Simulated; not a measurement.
# Zr2Ni: one candidate structure, part 2 of 4

Where does Zr2Ni go from the start given, AlB2 type (P6/mmm, No. 191)?

DFT PBE, scalar-relativistic, plane waves, PAW. Earlier steps stand in the parts before.

## (3) Rough relaxation on the coarse mesh

input.yaml reads:

```yaml
crystal:
  lattice:
    - [3.8480304056, 0.0, 0.0]
    - [-1.9240152028, 3.3324920858, 0.0]
    - [0.0, 0.0, 4.1548501057]
  atoms:
    - { symbol: Zr, position: [0.3333333333, 0.6666666667, 0.5] }
    - { symbol: Zr, position: [0.6666666667, 0.3333333333, 0.5] }
    - { symbol: Ni, position: [0.0, 0.0, 0.0] }
basis:
  ecutwfc: 420
kpoints:
  mp_grid: { grid: [6, 6, 4] }
hamiltonian:
  xc: pbe
scf:
  occupations: { method: gaussian, width: 0.1 }
  lower_state_search: "off"
output:
  forces: true
  stress: true
  eigenvalues: true
relax:
  adjacent_minimum: "off"
  f_tol: 0.04
  max_steps: 70
  cell: { stress_tol: 0.4 }
```

On the command line:

```sh
dft run input.yaml --threads 1 --pin off --max-ram 2560MiB --backend cpu --events-out ev --progress --plain --runs-dir out
```

The log of the run:

```text
Warning: RAYON_NUM_THREADS=1 ignored (pool sized by the plan → 1); use --threads N
Engine: dft, x86_64-unknown-linux-gnu
Pseudopotentials: kind: paw
Pseudopotential: Zr, paw, valence charge 12, recommended cutoff 420 eV (normal), Zr.paw
Pseudopotential: Ni, paw, valence charge 18, recommended cutoff 420 eV (normal), Ni.paw
Functional definition: PBE
  parameter kappa = 0.804
  parameter beta = 0.06672455060314922
  exchange = pbe_x(kappa = kappa, mu = beta*pi^2/3)
  correlation = pbe_c(beta = beta)
Crystal: 3 atoms, lattice volume = 53.280 Å³
Basis set: ecut = 420 eV, 1057 PW (Γ), exchange–correlation on 54×54×60 points (8 copies of the dense FFT grid, shifted against one another)
Bands: 26, of which v1, the nominal top of the filled ones, is band 21 counted from 1 (20 counted from 0)
Symmetry: 24 space group operations
Space group: P6/mmm (ITA 191), of the structure as read, at distance tolerance 3.8e-5 Å
k-points: 21 of 144
Non-local potential: Zr, projectors of the file, l = 0: 3, l = 1: 2, l = 2: 2, l = 3: 2
Non-local potential: Ni, projectors of the file, l = 0: 3, l = 1: 2, l = 2: 3, l = 3: 1
PAW form: soft (Blöchl's): semilocal exchange-correlation on the pseudo side does not see the compensation charge
PAW one-centre angular grid: Zr, 590 points (default); XC on 64 Gauss nodes
PAW one-centre angular grid: Ni, 590 points (default); XC on 64 Gauss nodes
Initial density: superposition of atomic densities (neutral atoms: chi_scale 0, normalization atom), corrected by the library's trained network
Initial wavefunctions: pseudopotential atomic-orbital guess
Functional: x = pbe(κ = 0.804, μ = 0.2195149727645171), c = pbe(β = 0.06672455060314922)
SCF iter   1: F=—  HF=-14201.329056 eV  |F-HF|=—  |Δ(HF+E_count)|=         —  Δρ=3.84e-2  dr2=7.15e-1  ethr=1.77e-3  ⟨swp⟩=5.0  Hψ=1959  notcnv=0
preconditioner: auto → Kerker (q_TF=auto, 2.622 Å⁻¹)  [metal: Δε(μ)=0.049 eV  Ē_g=3.947 eV  σ=0.100 eV  W_gap=0.26  n_scr=20 (ndim 8)  ℏωp=21.6 eV  f_vac=0.000  D(μ)=4.57/eV (n_scr^D=58)]
SCF iter   2: F=—  HF=-14201.254250 eV  |F-HF|=—  |Δ(HF+E_count)|=   7.48e-2  Δρ=1.80e-2  dr2=2.22e-1  ethr=1.70e-3  ⟨swp⟩=2.0  Hψ=763  notcnv=0  defer=4
SCF iter   3: F=—  HF=-14201.213192 eV  |F-HF|=—  |Δ(HF+E_count)|=   4.11e-2  Δρ=4.81e-3  dr2=1.95e-2  ethr=5.29e-4  ⟨swp⟩=2.0  Hψ=634  notcnv=0  defer=5
SCF iter   4: F=—  HF=-14201.209791 eV  |F-HF|=—  |Δ(HF+E_count)|=   3.40e-3  Δρ=1.33e-3  dr2=8.40e-4  ethr=4.64e-5  ⟨swp⟩=2.0  Hψ=663  notcnv=0  defer=6
SCF iter   5: F=—  HF=-14201.209690 eV  |F-HF|=—  |Δ(HF+E_count)|=   1.01e-4  Δρ=4.91e-4  dr2=1.14e-4  ethr=2.00e-6  ⟨swp⟩=2.1  Hψ=713  notcnv=0  defer=6
SCF iter   6: F=—  HF=-14201.209683 eV  |F-HF|=—  |Δ(HF+E_count)|=   6.72e-6  Δρ=1.06e-4  dr2=5.15e-6  ethr=2.71e-7  ⟨swp⟩=1.7  Hψ=615  notcnv=0  defer=6
SCF iter   7: F=—  HF=-14201.209610 eV  |F-HF|=—  |Δ(HF+E_count)|=   7.33e-5  Δρ=4.36e-5  dr2=6.74e-7  ethr=1.23e-8  ⟨swp⟩=2.2  Hψ=877  notcnv=0  defer=6
SCF iter   8: F=-14201.209610 eV  HF=-14201.209610 eV  |F-HF|=2.96e-8  |Δ(HF+E_count)|=   7.53e-8  Δρ=1.46e-5  dr2=9.20e-8  ethr=2.38e-10  ⟨swp⟩=6.5  Hψ=2347  notcnv=0
SCF 1 converged in 8 iterations: F = -14201.209610 eV  dr2 = 9.20e-8
relax step   1: F+E_penalty+E_count = -14201.20960969 eV  Δ(F+E_penalty+E_count) = +0.000e0 eV  max|allowed force component| = 1.172e-16 eV/Å  Δτ_max = 0.0000 Å  P = +24.467 GPa  Ω = 53.280 Å³  (8 SCF iters, dr2 threshold 1.00e-7 eV, accepted)
Crystal: 3 atoms, lattice volume = 56.042 Å³
Basis set: ecut = 420 eV, 1117 PW (Γ), exchange–correlation on 54×54×60 points (8 copies of the dense FFT grid, shifted against one another)
Initial density: handed on by an earlier stage of this run
Initial wavefunctions: those handed on with the density
SCF iter   1: F=—  HF=-14203.152014 eV  |F-HF|=—  |Δ(HF+E_count)|=         —  Δρ=5.47e-2  dr2=2.39e0  ethr=3.10e-3  ⟨swp⟩=6.4  Hψ=2733  notcnv=0
preconditioner: auto → Kerker (q_TF=auto, 2.600 Å⁻¹)  [metal: Δε(μ)=0.055 eV  Ē_g=4.004 eV  σ=0.100 eV  W_gap=0.30  n_scr=20 (ndim 8)  ℏωp=21.0 eV  f_vac=0.000  D(μ)=3.80/eV (n_scr^D=40)]
SCF iter   2: F=—  HF=-14202.995728 eV  |F-HF|=—  |Δ(HF+E_count)|=   1.56e-1  Δρ=1.96e-2  dr2=4.71e-1  ethr=3.10e-3  ⟨swp⟩=1.7  Hψ=740  notcnv=0  defer=2
SCF iter   3: F=—  HF=-14202.940657 eV  |F-HF|=—  |Δ(HF+E_count)|=   5.51e-2  Δρ=4.64e-3  dr2=1.50e-2  ethr=1.12e-3  ⟨swp⟩=2.6  Hψ=759  notcnv=0  defer=5
SCF iter   4: F=—  HF=-14202.939222 eV  |F-HF|=—  |Δ(HF+E_count)|=   1.44e-3  Δρ=3.12e-3  dr2=4.45e-3  ethr=3.57e-5  ⟨swp⟩=2.0  Hψ=805  notcnv=0  defer=5
SCF iter   5: F=—  HF=-14202.938831 eV  |F-HF|=—  |Δ(HF+E_count)|=   3.91e-4  Δρ=1.69e-3  dr2=1.93e-3  ethr=1.06e-5  ⟨swp⟩=1.6  Hψ=566  notcnv=0  defer=5
SCF iter   6: F=—  HF=-14202.938746 eV  |F-HF|=—  |Δ(HF+E_count)|=   8.47e-5  Δρ=7.05e-4  dr2=4.20e-4  ethr=4.59e-6  ⟨swp⟩=1.2  Hψ=546  notcnv=0  defer=5
SCF iter   7: F=—  HF=-14202.938709 eV  |F-HF|=—  |Δ(HF+E_count)|=   3.72e-5  Δρ=5.34e-5  dr2=3.13e-6  ethr=1.00e-6  ⟨swp⟩=1.4  Hψ=563  notcnv=0  defer=5
SCF iter   8: F=—  HF=-14202.938616 eV  |F-HF|=—  |Δ(HF+E_count)|=   9.28e-5  Δρ=3.53e-5  dr2=6.20e-7  ethr=7.46e-9  ⟨swp⟩=2.0  Hψ=948  notcnv=0  defer=7
SCF iter   9: F=-14202.938616 eV  HF=-14202.938616 eV  |F-HF|=4.94e-8  |Δ(HF+E_count)|=   7.12e-8  Δρ=8.39e-6  dr2=3.23e-8  ethr=7.14e-10  ⟨swp⟩=6.6  Hψ=2419  notcnv=0
SCF 2 converged in 9 iterations: F = -14202.938616 eV  dr2 = 3.23e-8
relax step   2: F+E_penalty+E_count = -14202.93861584 eV  Δ(F+E_penalty+E_count) = -1.729e0 eV  max|allowed force component| = 1.049e-16 eV/Å  Δτ_max = 0.0000 Å  P = +9.840 GPa  Ω = 56.042 Å³  energy of the carried Pulay correction = -1.977e-3 eV  (9 SCF iters, dr2 threshold 3.00e-7 eV, accepted)
Crystal: 3 atoms, lattice volume = 56.069 Å³
Basis set: ecut = 420 eV, 1105 PW (Γ), exchange–correlation on 54×54×60 points (8 copies of the dense FFT grid, shifted against one another)
iter 1 solved again at ethr=1.14e-3 eV; its pass at ethr=3.10e-3 eV (dr2=4.81e-1 eV) is discarded
SCF iter   1: F=—  HF=-14203.974069 eV  |F-HF|=—  |Δ(HF+E_count)|=         —  Δρ=2.37e-2  dr2=4.81e-1  ethr=1.14e-3  ⟨swp⟩=1.1  Hψ=3463  notcnv=0
preconditioner: auto → Kerker (q_TF=auto, 2.600 Å⁻¹)  [metal: Δε(μ)=0.045 eV  Ē_g=3.830 eV  σ=0.100 eV  W_gap=0.24  n_scr=20 (ndim 8)  ℏωp=21.0 eV  f_vac=0.000  D(μ)=4.67/eV (n_scr^D=70)]
SCF iter   2: F=—  HF=-14203.937842 eV  |F-HF|=—  |Δ(HF+E_count)|=   3.62e-2  Δρ=1.02e-2  dr2=1.14e-1  ethr=1.14e-3  ⟨swp⟩=1.5  Hψ=564  notcnv=0
SCF iter   3: F=—  HF=-14203.923326 eV  |F-HF|=—  |Δ(HF+E_count)|=   1.45e-2  Δρ=1.94e-3  dr2=2.13e-3  ethr=2.71e-4  ⟨swp⟩=2.1  Hψ=1010  notcnv=0
SCF iter   4: F=—  HF=-14203.923098 eV  |F-HF|=—  |Δ(HF+E_count)|=   2.28e-4  Δρ=8.87e-4  dr2=3.77e-4  ethr=5.06e-6  ⟨swp⟩=1.8  Hψ=709  notcnv=0
SCF iter   5: F=—  HF=-14203.923061 eV  |F-HF|=—  |Δ(HF+E_count)|=   3.64e-5  Δρ=1.82e-4  dr2=2.98e-5  ethr=8.98e-7  ⟨swp⟩=2.0  Hψ=692  notcnv=0
SCF iter   6: F=—  HF=-14203.922998 eV  |F-HF|=—  |Δ(HF+E_count)|=   6.31e-5  Δρ=8.19e-5  dr2=2.64e-6  ethr=7.10e-8  ⟨swp⟩=2.1  Hψ=840  notcnv=0
SCF iter   7: F=—  HF=-14203.922998 eV  |F-HF|=—  |Δ(HF+E_count)|=   3.47e-7  Δρ=4.84e-5  dr2=5.84e-7  ethr=7.14e-10  ⟨swp⟩=7.2  Hψ=2936  notcnv=0
SCF iter   8: F=-14203.922997 eV  HF=-14203.922998 eV  |F-HF|=6.60e-8  |Δ(HF+E_count)|=   1.10e-7  Δρ=1.30e-5  dr2=1.06e-7  ethr=7.14e-10  ⟨swp⟩=4.4  Hψ=2037  notcnv=0
SCF 3 converged in 8 iterations: F = -14203.922997 eV  dr2 = 1.06e-7
relax step   3: F+E_penalty+E_count = -14203.92299750 eV  Δ(F+E_penalty+E_count) = -9.844e-1 eV  max|allowed force component| = 2.220e-16 eV/Å  Δτ_max = 0.0000 Å  P = +5.377 GPa  Ω = 56.069 Å³  energy of the carried Pulay correction = -2.549e-3 eV  (8 SCF iters, dr2 threshold 3.00e-7 eV, accepted)
[... from here on, the SCF cycles and remarks between the steps are left out ...]
relax step   4: F+E_penalty+E_count = -14204.71477949 eV  Δ(F+E_penalty+E_count) = -7.918e-1 eV  max|allowed force component| = 2.220e-16 eV/Å  Δτ_max = 0.0000 Å  P = +3.011 GPa  Ω = 55.408 Å³  energy of the carried Pulay correction = -2.758e-3 eV  (8 SCF iters, dr2 threshold 3.00e-7 eV, accepted)
relax step   5: F+E_penalty+E_count = -14205.37476098 eV  Δ(F+E_penalty+E_count) = -6.600e-1 eV  max|allowed force component| = 2.961e-16 eV/Å  Δτ_max = 0.0000 Å  P = +2.848 GPa  Ω = 54.268 Å³  energy of the carried Pulay correction = -2.691e-3 eV  (7 SCF iters, dr2 threshold 3.00e-7 eV, accepted)
relax step   6: F+E_penalty+E_count = -14205.99135591 eV  Δ(F+E_penalty+E_count) = -6.166e-1 eV  max|allowed force component| = 1.419e-16 eV/Å  Δτ_max = 0.0000 Å  P = +2.495 GPa  Ω = 53.172 Å³  energy of the carried Pulay correction = -2.668e-3 eV  (7 SCF iters, dr2 threshold 3.00e-7 eV, accepted)
relax step   7: F+E_penalty+E_count = -14206.32693881 eV  Δ(F+E_penalty+E_count) = -3.356e-1 eV  max|allowed force component| = 7.401e-17 eV/Å  Δτ_max = 0.0000 Å  P = +3.249 GPa  Ω = 51.862 Å³  energy of the carried Pulay correction = -2.503e-3 eV  (7 SCF iters, dr2 threshold 3.00e-7 eV, accepted)
relax step   8: F+E_penalty+E_count = -14206.52852446 eV  Δ(F+E_penalty+E_count) = -2.016e-1 eV  max|allowed force component| = 2.899e-16 eV/Å  Δτ_max = 0.0000 Å  P = -0.529 GPa  Ω = 52.366 Å³  energy of the carried Pulay correction = -3.258e-3 eV  (8 SCF iters, dr2 threshold 3.00e-7 eV, accepted)
relax step   9: F+E_penalty+E_count = -14206.38727015 eV  Δ(F+E_penalty+E_count) = +1.413e-1 eV  max|allowed force component| = 6.785e-17 eV/Å  Δτ_max = 0.0000 Å  P = +4.277 GPa  Ω = 50.037 Å³  energy of the carried Pulay correction = -2.494e-3 eV  (7 SCF iters, dr2 threshold 3.00e-7 eV, rejected (line search))
relax step  10: F+E_penalty+E_count = -14206.54389442 eV  Δ(F+E_penalty+E_count) = -1.537e-2 eV  max|allowed force component| = 3.454e-16 eV/Å  Δτ_max = 0.0000 Å  P = -0.553 GPa  Ω = 52.166 Å³  energy of the carried Pulay correction = -3.265e-3 eV  (11 SCF iters, accepted)
relax step  11: F+E_penalty+E_count = -14206.54482668 eV  Δ(F+E_penalty+E_count) = -9.323e-4 eV  max|allowed force component| = 1.480e-16 eV/Å  Δτ_max = 0.0000 Å  P = +0.166 GPa  Ω = 51.859 Å³  energy of the carried Pulay correction = -3.126e-3 eV  (6 SCF iters, dr2 threshold 3.00e-7 eV, accepted)
relax step  12: F+E_penalty+E_count = -14206.67935159 eV  Δ(F+E_penalty+E_count) = -1.345e-1 eV  max|allowed force component| = 7.401e-17 eV/Å  Δτ_max = 0.0000 Å  P = +3.676 GPa  Ω = 51.859 Å³  stress off target by 5.34e0 GPa  SCF on the basis re-selected at this cell (its energy is not comparable with the rows above)  (6 SCF iters)
relax step  13: F+E_penalty+E_count = -14206.70799429 eV  Δ(F+E_penalty+E_count) = -2.864e-2 eV  max|allowed force component| = 2.344e-16 eV/Å  Δτ_max = 0.0000 Å  P = -0.004 GPa  Ω = 53.621 Å³  energy of the carried Pulay correction = -3.506e-4 eV  (6 SCF iters, dr2 threshold 3.00e-7 eV, accepted)
relax step  14: F+E_penalty+E_count = -14206.70891212 eV  Δ(F+E_penalty+E_count) = -9.178e-4 eV  max|allowed force component| = 3.701e-16 eV/Å  Δτ_max = 0.0000 Å  P = -0.011 GPa  Ω = 53.606 Å³  energy of the carried Pulay correction = -3.503e-4 eV  (6 SCF iters, dr2 threshold 3.00e-7 eV, accepted)
iter 1 solved again at ethr=1.68e-8 eV; its pass at ethr=3.10e-3 eV (dr2=7.07e-6 eV) is discarded
SCF iter   1: F=—  HF=-14206.709042 eV  |F-HF|=—  |Δ(HF+E_count)|=         —  Δρ=4.00e-4  dr2=1.92e-6  ethr=1.68e-8  ⟨swp⟩=3.0  Hψ=3546  notcnv=0
preconditioner: auto → none  [insulator: Δε(μ)=0.158 eV  Ē_g=13.631 eV  σ=0.100 eV  W_gap=0.67  n_scr=8 (ndim 8)  ℏωp=27.8 eV  f_vac=0.000  D(μ)=2.31/eV (n_scr^D=26)  ε∞_Penn≈5.2]
SCF iter   2: F=—  HF=-14206.709203 eV  |F-HF|=—  |Δ(HF+E_count)|=   1.61e-4  Δρ=2.00e-4  dr2=4.81e-7  ethr=4.56e-9  ⟨swp⟩=1.0  Hψ=546  notcnv=0
SCF iter   3: F=—  HF=-14206.709257 eV  |F-HF|=—  |Δ(HF+E_count)|=   5.40e-5  Δρ=1.22e-5  dr2=3.73e-8  ethr=1.15e-9  ⟨swp⟩=1.2  Hψ=550  notcnv=0
iter 4 did not close the SCF: its close was put off for the readings that it lacked (scf_convergence_deferred on its scf_iter line)
SCF iter   4: F=-14206.709257 eV  HF=-14206.709257 eV  |F-HF|=2.29e-9  |Δ(HF+E_count)|=   2.42e-8  Δρ=1.44e-6  dr2=9.63e-11  ethr=8.89e-11  ⟨swp⟩=2.0  Hψ=746  notcnv=0
iter 5 did not close the SCF: its close was put off for the readings that it lacked (scf_convergence_deferred on its scf_iter line)
SCF iter   5: F=-14206.709257 eV  HF=-14206.709257 eV  |F-HF|=3.64e-12  |Δ(HF+E_count)|=   2.30e-9  Δρ=1.60e-7  dr2=8.32e-12  ethr=1.00e-12  ⟨swp⟩=1.6  Hψ=606  notcnv=0
SCF iter   6: F=-14206.709257 eV  HF=-14206.709257 eV  |F-HF|=3.64e-12  |Δ(HF+E_count)|=  5.46e-12  Δρ=5.03e-8  dr2=9.19e-13  ethr=1.00e-12  ⟨swp⟩=1.9  Hψ=1295  notcnv=0
SCF 15 converged in 6 iterations: F = -14206.709257 eV  dr2 = 9.19e-13
relax step  15: F+E_penalty+E_count = -14206.70925750 eV  Δ(F+E_penalty+E_count) = -3.454e-4 eV  max|allowed force component| = 3.331e-16 eV/Å  Δτ_max = 0.0000 Å  P = -0.011 GPa  Ω = 53.606 Å³  stress off target by 6.14e-2 GPa  SCF on the basis re-selected at this cell (its energy is not comparable with the rows above)  (6 SCF iters)
basis re-selected at this cell: Δ(F+E_penalty+E_count) = -3.454e-4 eV, ΔP = -0.001 GPa vs the last step (what re-selecting the basis moved, of the pressure what is left beyond the Pulay correction that the steps carried, after the strain that the cell walked since its last selection, with what the two solves' SCF thresholds leave and, on support functions, any second-order correction that the steps lacked; it is no measure of the basis error at this ecutwfc). This SCF's stress stands 6.14e-2 GPa from its target on what of the cell is left free (relax.cell.stress_tol is 4.00e-1 GPa) and its largest allowed force component is 3.33e-16 eV/Å (relax.f_tol is 4.00e-2 eV/Å): within both
SCF converged after 6 iterations
Free energy (F): -14206.709257 eV
Harris-Foulkes:  -14206.709257 eV  (|F-HF|=3.64e-12)
Internal energy: -14206.697684 eV  (E = F + TS)
E sigma→0 (E₀):  -14206.703471 eV
Entropy (-TS):   -0.011574 eV (-3.858 meV/atom)
Fermi energy:    15.712174 eV
--- Per-component energies (eV) ---
  E_band       = -474.703897
  E_kinetic    = 952.223964
  E_local      = -5451.346000  (includes V_loc(G=0)·N_el)
  E_nonlocal   = 798.730698
  E_hartree    = 2203.279295
  E_xc         = -408.976002
  E_vxc        = -492.474403  (∫ρ·V_xc dr)
  E_paw        = -7539.317862  (= ΣΔE_a)
  E_vpaw       = -688.397417  (= ΣTr[D̂ρ^β])
  E_aug_tail   = 0.000590  (compensation charges beyond the density's cutoff)
  E_ewald      = -4761.292366
  E_smearing   = -0.011574  (= −TS)
  E_closure    = -0.000000  (closes the sum)
  Σ components = -14206.709257   (vs F -14206.709257, Δ=0.00e0)
--- Forces (eV/Å), atoms counted from 1 ---
  atom   1  Zr     0.00000000     0.00000000     0.00000000
  atom   2  Zr    -0.00000000    -0.00000000     0.00000000
  atom   3  Ni     0.00000000    -0.00000000     0.00000000
  max |Σ_I F_I| component: 1.85e-17 eV/Å
--- Stress (GPa, compression-positive) ---
       -0.047843      -0.000000       0.000000
        0.000000      -0.047843       0.000000
        0.000000       0.000000       0.061447
  P = ⅓ Tr σ = -0.0114 GPa (-0.114 kbar)
--- Band table (eV; the first three rows and the last of 21) ---
  k-point 0: bands = ["-87.3102", "-47.7183", "-47.7183", "-47.6179", "-33.0969", "-32.6944", "-11.6852", "-11.6852", "-10.4387", "-10.4387", "-10.1041", "-9.8258", "9.4676", "12.8409", "13.9698", "13.9698", "14.4391", "14.4401", "14.4401", "14.6834", "14.6834", "15.0985", "16.5364", "16.5364", "19.2685", "19.2685"]
  k-point 1: bands = ["-87.3089", "-47.7167", "-47.7167", "-47.6360", "-32.9687", "-32.5738", "-11.5519", "-11.5519", "-11.0992", "-10.7233", "-10.3378", "-10.3378", "10.8973", "13.4352", "13.4352", "13.6521", "13.6521", "13.8851", "15.7681", "15.7681", "15.9659", "15.9659", "16.1568", "17.6660", "17.6660", "18.4961"]
  k-point 2: bands = ["-87.3075", "-47.7152", "-47.7152", "-47.6542", "-32.8363", "-32.4495", "-11.9880", "-11.5373", "-11.4142", "-11.4142", "-10.2344", "-10.2344", "12.4964", "12.4964", "13.3317", "13.3317", "13.4529", "13.9223", "15.4589", "15.4589", "16.0516", "16.0516", "16.7065", "17.7958", "17.7958", "18.2694"]
  k-point 20: bands = ["-87.3075", "-47.7152", "-47.7152", "-47.6542", "-32.6463", "-32.6463", "-11.7650", "-11.7650", "-11.5717", "-10.8294", "-10.8294", "-10.0482", "11.5574", "13.5398", "13.5398", "13.8694", "13.8694", "14.0608", "14.2911", "14.2911", "15.3571", "16.4406", "16.4406", "18.3402", "18.9762", "20.5760"]
--- Relaxed structure (13 steps of the walk, 12 accepted, 2 SCFs on fresh bases) ---
  F+E_penalty+E_count = -14206.70925750 eV   max|allowed force component| = 3.331e-16 eV/Å   (the final SCF, on the basis selected at the relaxed cell)
  cell:  # Å, volume = 53.6064 Å³
    - [4.746166388293907, 3.9451267173587075e-34, 0.0]
    - [-2.3730831941469535, 4.110300662850363, 0.0]
    - [0.0, 0.0, 2.747895060884225]
  atoms:
    - { symbol: Zr, position: [0.3333333333333333, 0.6666666666666666, 0.5] }
    - { symbol: Zr, position: [0.6666666666666666, 0.3333333333333333, 0.5] }
    - { symbol: Ni, position: [-1.8216976834677046e-34, -4.7357729671610544e-35, 0.0] }
```

Wall time 21 s (1 thread of Intel Xeon 6975P-C (Granite Rapids), shared host); peak memory 0.4 GiB.

Step by step:

```
step  E - E(step 1) (eV/cell)  largest force component (eV/Å)  pressure (GPa)  volume (Å³)
   1                   0.0000                          0.0000           24.47        53.28
   2                  -1.7290                          0.0000            9.84        56.04
   3                  -2.7134                          0.0000            5.38        56.07
   4                  -3.5052                          0.0000            3.01        55.41
   5                  -4.1652                          0.0000            2.85        54.27
   6                  -4.7817                          0.0000            2.50        53.17
   7                  -5.1173                          0.0000            3.25        51.86
   8                  -5.3189                          0.0000           -0.53        52.37
   9                  -5.1777                          0.0000            4.28        50.04
  10                  -5.3343                          0.0000           -0.55        52.17
  11                  -5.3352                          0.0000            0.17        51.86
  12                  -5.4697                          0.0000            3.68        51.86
  13                  -5.4984                          0.0000            0.00        53.62
  14                  -5.4993                          0.0000           -0.01        53.61
  15                  -5.4996                          0.0000           -0.01        53.61
```

Step 1 is the start. Steps 12, 15 each repeat the geometry before them on a plane-wave basis chosen anew, so the energy can jump there without any move. Step 9 was tried and not accepted.

|  | before | after | change |
| --- | --- | --- | --- |
| a (Å) | 3.848 | 4.746 | +23.3 % |
| b (Å) | 3.848 | 4.746 | +23.3 % |
| c (Å) | 4.155 | 2.748 | -33.9 % |
| volume (Å³/atom) | 17.76 | 17.87 | +0.6 % |
| shortest distance (Å) | 2.222 | 2.740 | +23.3 % |
| space group (0.01 Å) | P6/mmm | P6/mmm | same |

Forces and stress were held to the start's 24 operations: a distortion of lower symmetry was not tested.

(Continued in part 3 of 4.)
